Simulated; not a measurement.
# In3Se: further runs on a relaxed guess, part 3 of 3

Aim: for this structure of In3Se, see whether it has a gap, which orbitals make up the states near it and how charge is shared, tighten the relaxation, compute its phonons and see how the gap depends on the functional.

DFT PBE, scalar-relativistic, plane waves, PAW. Earlier steps stand in the parts before.

## Step 6: Level of theory: r2SCAN

File input.yaml:

```yaml
crystal:
  lattice:
    - [4.7881843397, 0.0, 0.0]
    - [0.0, 4.7881843397, 0.0]
    - [0.0, 0.0, 4.7881843397]
  atoms:
    - { symbol: In, position: [0.0, 0.5, 0.5] }
    - { symbol: In, position: [0.5, 0.0, 0.5] }
    - { symbol: In, position: [0.5, 0.5, 0.0] }
    - { symbol: Se, position: [0.0, 0.0, 0.0] }
basis:
  ecutwfc: 500
kpoints:
  mp_grid: { grid: [10, 10, 10] }
  band_path:
    path:
      - [[0.0, 0.0, 0.0], [0.0, 0.5, 0.0], [0.5, 0.5, 0.0], [0.0, 0.0, 0.0], [0.5, 0.5, 0.5], [0.0, 0.5, 0.0]]
      - [[0.5, 0.5, 0.5], [0.5, 0.5, 0.0]]
    npoints: 14
hamiltonian:
  xc: r2scan
scf:
  occupations: { method: gaussian, width: 0.1 }
  n_extra_bands: 10
output:
  forces: true
  stress: true
  eigenvalues: true
  populations: true
  dos: { projected: true, de: 0.02, nscf_kmesh: { grid: [12, 12, 12] } }
  bader: true
```

Launch:

```sh
dft run input.yaml --threads 1 --pin off --max-ram 2560MiB --backend cpu --events-out ev --progress --plain --runs-dir out
```

What it wrote:

```text
Warning: RAYON_NUM_THREADS=1 ignored (pool sized by the plan → 1); use --threads N
scf.n_extra_bands = 10 over 28 filled bands (N_el = 55.0): the run solves 38 bands
Engine: dft, x86_64-unknown-linux-gnu
Pseudopotentials: kind: paw
Pseudopotential: In, paw, valence charge 13, recommended cutoff 500 eV (meta_gga), In.paw
Pseudopotential: Se, paw, valence charge 16, recommended cutoff 500 eV (meta_gga), Se.paw
Functional definition: r2SCAN
  parameter k0 = 0.174
  parameter k1 = 0.065
  parameter a1 = 4.9479
  exchange = r2scan_x(k0 = k0, k1 = k1, a1 = a1)
  correlation = r2scan_c
Crystal: 4 atoms, lattice volume = 109.777 Å³
Basis set: ecut = 500 eV, 2801 PW (Γ), exchange–correlation on 144×144×144 points (64 copies of the dense FFT grid, shifted against one another)
Bands: 38, of which v1, the nominal top of the filled ones, is band 28 counted from 1 (27 counted from 0)
Symmetry: 48 space group operations
Space group: Pm-3m (ITA 221), of the structure as read, at distance tolerance 4.8e-5 Å
k-points: 56 of 1000
Non-local potential: In, projectors of the file, l = 0: 2, l = 1: 2, l = 2: 2, l = 3: 2
Non-local potential: Se, projectors of the file, l = 0: 2, l = 1: 2, l = 2: 3, l = 3: 1
PAW form: soft (Blöchl's): semilocal exchange-correlation on the pseudo side does not see the compensation charge
PAW frozen core: In, regenerated for the run's functional (the file was generated under x = pbe(κ = 0.804, μ = 0.2195149727645171), c = pbe(β = 0.06672455060314922))
PAW frozen core: Se, regenerated for the run's functional (the file was generated under x = pbe(κ = 0.804, μ = 0.2195149727645171), c = pbe(β = 0.06672455060314922))
PAW one-centre angular grid: In, 590 points (default); XC on 289 of its mesh's 2783 points in the sphere
PAW one-centre angular grid: Se, 590 points (default); XC on 160 Gauss nodes
Initial density: superposition of atomic densities (neutral atoms: chi_scale 0, normalization atom), corrected by the library's trained network
Initial wavefunctions: pseudopotential atomic-orbital guess
Functional: x = r2scan, c = r2scan; τ floored in thin density (d = 2e-4 eV/Å³)
SCF iter   1: F=—  HF=-22314.041164 eV  |F-HF|=—  |Δ(HF+E_count)|=         —  Δρ=6.87e-3  dr2=4.77e-2  dr2_τ=1.68e-3  ethr=1.77e-3  ⟨swp⟩=7.3  Hψ=9653  notcnv=0  defer=62
preconditioner: auto → Kerker (q_TF=auto, 2.431 Å⁻¹)  [metal: Δε(μ)=0.028 eV  Ē_g=16.858 eV  σ=0.100 eV  W_gap=0.16  n_scr=26 (ndim 8)  ℏωp=23.8 eV  f_vac=0.000  D(μ)=1.84/eV (n_scr^D=6)]
SCF iter   2: F=—  HF=-22314.048475 eV  |F-HF|=—  |Δ(HF+E_count)|=   7.31e-3  Δρ=3.06e-3  dr2=1.34e-2  dr2_τ=3.67e-4  ethr=8.68e-5  ⟨swp⟩=2.0  Hψ=4130  notcnv=0  defer=195
SCF iter   3: F=—  HF=-22314.048011 eV  |F-HF|=—  |Δ(HF+E_count)|=   4.64e-4  Δρ=1.15e-3  dr2=2.79e-3  dr2_τ=2.34e-5  ethr=2.43e-5  ⟨swp⟩=2.6  Hψ=3476  notcnv=0  defer=195
SCF iter   4: F=—  HF=-22314.048324 eV  |F-HF|=—  |Δ(HF+E_count)|=   3.13e-4  Δρ=4.74e-4  dr2=6.33e-4  dr2_τ=6.77e-6  ethr=5.08e-6  ⟨swp⟩=2.0  Hψ=2389  notcnv=0  defer=195
SCF iter   5: F=—  HF=-22314.048354 eV  |F-HF|=—  |Δ(HF+E_count)|=   2.95e-5  Δρ=2.37e-4  dr2=1.76e-4  dr2_τ=2.17e-6  ethr=1.15e-6  ⟨swp⟩=2.0  Hψ=2873  notcnv=0  defer=195
SCF iter   6: F=—  HF=-22314.048380 eV  |F-HF|=—  |Δ(HF+E_count)|=   2.61e-5  Δρ=8.33e-5  dr2=1.14e-5  dr2_τ=1.38e-7  ethr=3.19e-7  ⟨swp⟩=2.3  Hψ=3021  notcnv=0  defer=195
SCF iter   7: F=—  HF=-22314.048387 eV  |F-HF|=—  |Δ(HF+E_count)|=   7.29e-6  Δρ=2.47e-5  dr2=1.11e-6  dr2_τ=7.58e-9  ethr=2.08e-8  ⟨swp⟩=2.2  Hψ=2589  notcnv=0  defer=195
SCF iter   8: F=-22314.048388 eV  HF=-22314.048388 eV  |F-HF|=2.52e-8  |Δ(HF+E_count)|=   1.16e-6  Δρ=5.43e-6  dr2=4.29e-8  dr2_τ=1.42e-9  ethr=1.82e-10  ⟨swp⟩=9.3  Hψ=11264  notcnv=0
SCF 1 converged in 8 iterations: F = -22314.048388 eV  dr2 = 4.29e-8
NSCF: frozen V_eff on 86 k-points
NSCF: frozen V_eff on 84 k-points
SCF converged after 8 iterations
Free energy (F): -22314.048388 eV
Harris-Foulkes:  -22314.048388 eV  (|F-HF|=2.52e-8)
Internal energy: -22314.039127 eV  (E = F + TS)
E sigma→0 (E₀):  -22314.043758 eV
Entropy (-TS):   -0.009261 eV (-2.315 meV/atom)
Fermi energy:    9.027221 eV
--- Per-component energies (eV) ---
  E_band       = -518.252840
  E_kinetic    = 837.209205
  E_local      = -5754.839040  (includes V_loc(G=0)·N_el)
  E_nonlocal   = 504.063280
  E_hartree    = 2502.545113
  E_xc         = -702.972062
  E_vxc        = -427.752461  (∫ρ·V_xc dr)
  E_paw        = -14464.633133  (= ΣΔE_a)
  E_vpaw       = -709.847752  (= ΣTr[D̂ρ^β])
  E_aug_tail   = -0.000188  (compensation charges beyond the density's cutoff)
  E_vtau       = 27.831748  (kinetic-family band-sum trace: ∫τ·v_τ [+ j·A + Jᵃ·Aᵃ] dr)
  E_ewald      = -5236.544170
  E_core_change = 1.131867  (= ΣΔE_core)
  E_smearing   = -0.009261  (= −TS)
  E_closure    = 0.000000  (closes the sum)
  Σ components = -22314.048388   (vs F -22314.048388, Δ=0.00e0)
--- Forces (eV/Å), atoms counted from 1 ---
  atom   1  In     0.00000000    -0.00000000     0.00000000
  atom   2  In     0.00000000    -0.00000000    -0.00000000
  atom   3  In     0.00000000    -0.00000000     0.00000000
  atom   4  Se    -0.00000000     0.00000000    -0.00000000
  max |Σ_I F_I| component: 1.92e-28 eV/Å
--- Stress (GPa, compression-positive) ---
       -0.974782      -0.000000       0.000000
       -0.000000      -0.974782       0.000000
        0.000000       0.000000      -0.974782
  P = ⅓ Tr σ = -0.9748 GPa (-9.748 kbar)
--- Band table (eV; the first three rows and the last of 56) ---
  k-point 0: bands = ["-39.3938", "-39.3938", "-39.3938", "-39.3935", "-39.3935", "-6.4579", "-6.4573", "-6.4573", "-6.4573", "-6.3402", "-6.3402", "-6.2014", "-6.2014", "-6.2014", "-6.1053", "-6.1053", "-6.0800", "-6.0075", "-6.0075", "-6.0075", "-4.3311", "1.6115", "5.5289", "5.5289", "5.5289", "6.8478", "6.8478", "10.1417", "10.1417", "10.1417", "13.4866", "13.4866", "13.4866", "14.7786", "16.2926", "16.2926", "16.2926", "16.3770"]
  k-point 1: bands = ["-39.3938", "-39.3938", "-39.3938", "-39.3935", "-39.3935", "-6.4556", "-6.4489", "-6.4479", "-6.4479", "-6.3391", "-6.3342", "-6.2031", "-6.2022", "-6.2022", "-6.1113", "-6.1051", "-6.0851", "-6.0192", "-6.0192", "-6.0075", "-4.3138", "1.5792", "5.1455", "5.5878", "5.5878", "6.8894", "7.3000", "10.0761", "10.0761", "10.0854", "13.0196", "13.2448", "13.2448", "15.0547", "16.3407", "16.4638", "16.7598", "16.7598"]
  k-point 2: bands = ["-39.3938", "-39.3938", "-39.3938", "-39.3935", "-39.3935", "-6.4511", "-6.4233", "-6.4203", "-6.4203", "-6.3362", "-6.3172", "-6.2077", "-6.2044", "-6.2044", "-6.1293", "-6.1048", "-6.0994", "-6.0525", "-6.0525", "-6.0075", "-4.2671", "1.4836", "4.6036", "5.7554", "5.7554", "7.0077", "7.8802", "9.8510", "9.8510", "10.2029", "12.1721", "12.9075", "12.9075", "15.6966", "16.4205", "16.4829", "16.7868", "16.7868"]
  k-point 55: bands = ["-39.3938", "-39.3938", "-39.3938", "-39.3934", "-39.3934", "-6.4663", "-6.3635", "-6.3635", "-6.3635", "-6.3417", "-6.3417", "-6.3417", "-6.1658", "-6.1658", "-6.1450", "-6.1450", "-6.1450", "-6.0541", "-6.0541", "-6.0541", "-3.7051", "4.5561", "4.5561", "4.5561", "4.6420", "4.6420", "4.6420", "5.5785", "12.2094", "12.2094", "12.2094", "17.4259", "17.4259", "17.6494", "17.8328", "17.8328", "17.8328", "19.9067"]
--- Löwdin populations: 4 sites ---
  site symbol       q [e]
     0     In     12.8674
     1     In     12.8674
     2     In     12.8674
     3     Se     16.2980
  spilling = 0.001813 (of n_electrons = 55.000000)
--- Bader charges: 4 sites ---
  site symbol  charge [e]  shift [e]
     0     In      0.3163     0.0000
     1     In      0.3163     0.0000
     2     In      0.3163     0.0000
     3     Se     -0.9488     0.0000
  estimated error of the sums over rays = 2.3e-4 e
```

Wall time 45 s (1 thread of Intel Xeon 6975P-C (Granite Rapids), shared host); peak memory 0.74 GiB.

Site by site:

| atom | Löwdin electrons | Bader charge (e) | Bader volume (Å³) |
| --- | --- | --- | --- |
| In1 | 12.87 | +0.32 | 26.2 |
| In2 | 12.87 | +0.32 | 26.2 |
| In3 | 12.87 | +0.32 | 26.2 |
| Se4 | 16.30 | -0.95 | 31.3 |

From bands.tsv, the levels nearest the Fermi level at the path's corners, in eV from the Fermi level:

```tsv
point	band 25	band 26	band 27	band 28	band 29	band 30	band 31	band 32
Γ	-3.50	-2.18	-2.18	1.11	1.11	1.11	4.46	4.46
X	-2.67	-1.61	-1.20	-0.11	-0.11	1.60	3.97	3.98
M	-2.18	-0.77	-0.77	-0.72	1.51	1.91	1.93	1.93
Γ	-3.50	-2.18	-2.18	1.11	1.11	1.11	4.46	4.46
R	-4.38	-4.38	-4.38	-3.45	3.18	3.18	3.18	8.40
X	-2.67	-1.61	-1.20	-0.11	-0.11	1.60	3.97	3.98
R	-4.38	-4.38	-4.38	-3.45	3.18	3.18	3.18	8.40
M	-2.18	-0.77	-0.77	-0.72	1.51	1.91	1.93	1.93
```

States per cell in windows of 1 eV, from dos.tsv and pdos.tsv (zero at the Fermi level):

```
from  to  total  In 5s  In 5p  Se 4p
  -7  -6   0.58   0.28   0.21   0.08
  -6  -5   1.84   0.83   0.57   0.36
  -5  -4   1.21   0.53   0.42   0.24
  -4  -3   1.80   0.43   0.65   0.69
  -3  -2   2.35   0.41   0.65   1.24
  -2  -1   2.85   0.93   0.44   1.42
  -1   0   0.92   0.23   0.43   0.22
   0   1   1.72   0.21   1.16   0.28
   1   2   2.09   0.28   1.40   0.28
   2   3   3.07   0.18   2.16   0.56
   3   4   2.00   0.24   1.46   0.15
   4   5   1.96   0.20   1.50   0.07
   5   6   1.76   0.16   1.34   0.04
```

A further 43 or so states lie below the table's range.

## Step 7: The levels side by side

| level | gap (eV) | pressure (GPa) | CPU time | against the first |
| --- | --- | --- | --- | --- |
| PBE | 0.00 | 0.0 | 28 s | × 1 |
| r2SCAN | 0.00 | -1.0 | 45 s | × 1.6 |

All at the geometry relaxed with the first.

## Step 8: What came out

The summary covers parts 1 to 3.

| quantity | value |
| --- | --- |
| gap | none (metal) |
| states at the Fermi level | 1.36 per eV per cell |
| Bader charges | In +0.29, Se -0.86 e |
| highest frequency on the q mesh | 117 cm⁻¹ |
| lowest mode on the q mesh | 39i cm⁻¹ at q = (-0.500, -0.500, -0.500) |
| gap (r2SCAN) | none (metal) |
| states at the Fermi level (r2SCAN) | 1.39 per eV per cell |
| Bader charges (r2SCAN) | In +0.32, Se -0.95 e |

Bands cross the Fermi level: a metal at this level of theory. Of the projected weight within 0.25 eV of the Fermi level, the largest part is In 5p (61 %) and In 5s (18 %). Bader charges reach 0.9 e, so charge transfer in this metal is moderate. The structure is dynamically unstable: at q = (-0.50, -0.50, -0.50) a mode is imaginary, 39i cm⁻¹, so a larger cell with that distortion lies lower. All levels find a metal. At this fixed cell r2SCAN gives -1.0 GPa, so it would relax to a smaller volume. Spin polarisation is off in the runs that give these values; a magnetic solution could lie lower. In a metal such response values depend on mesh and smearing, which were not converged here.
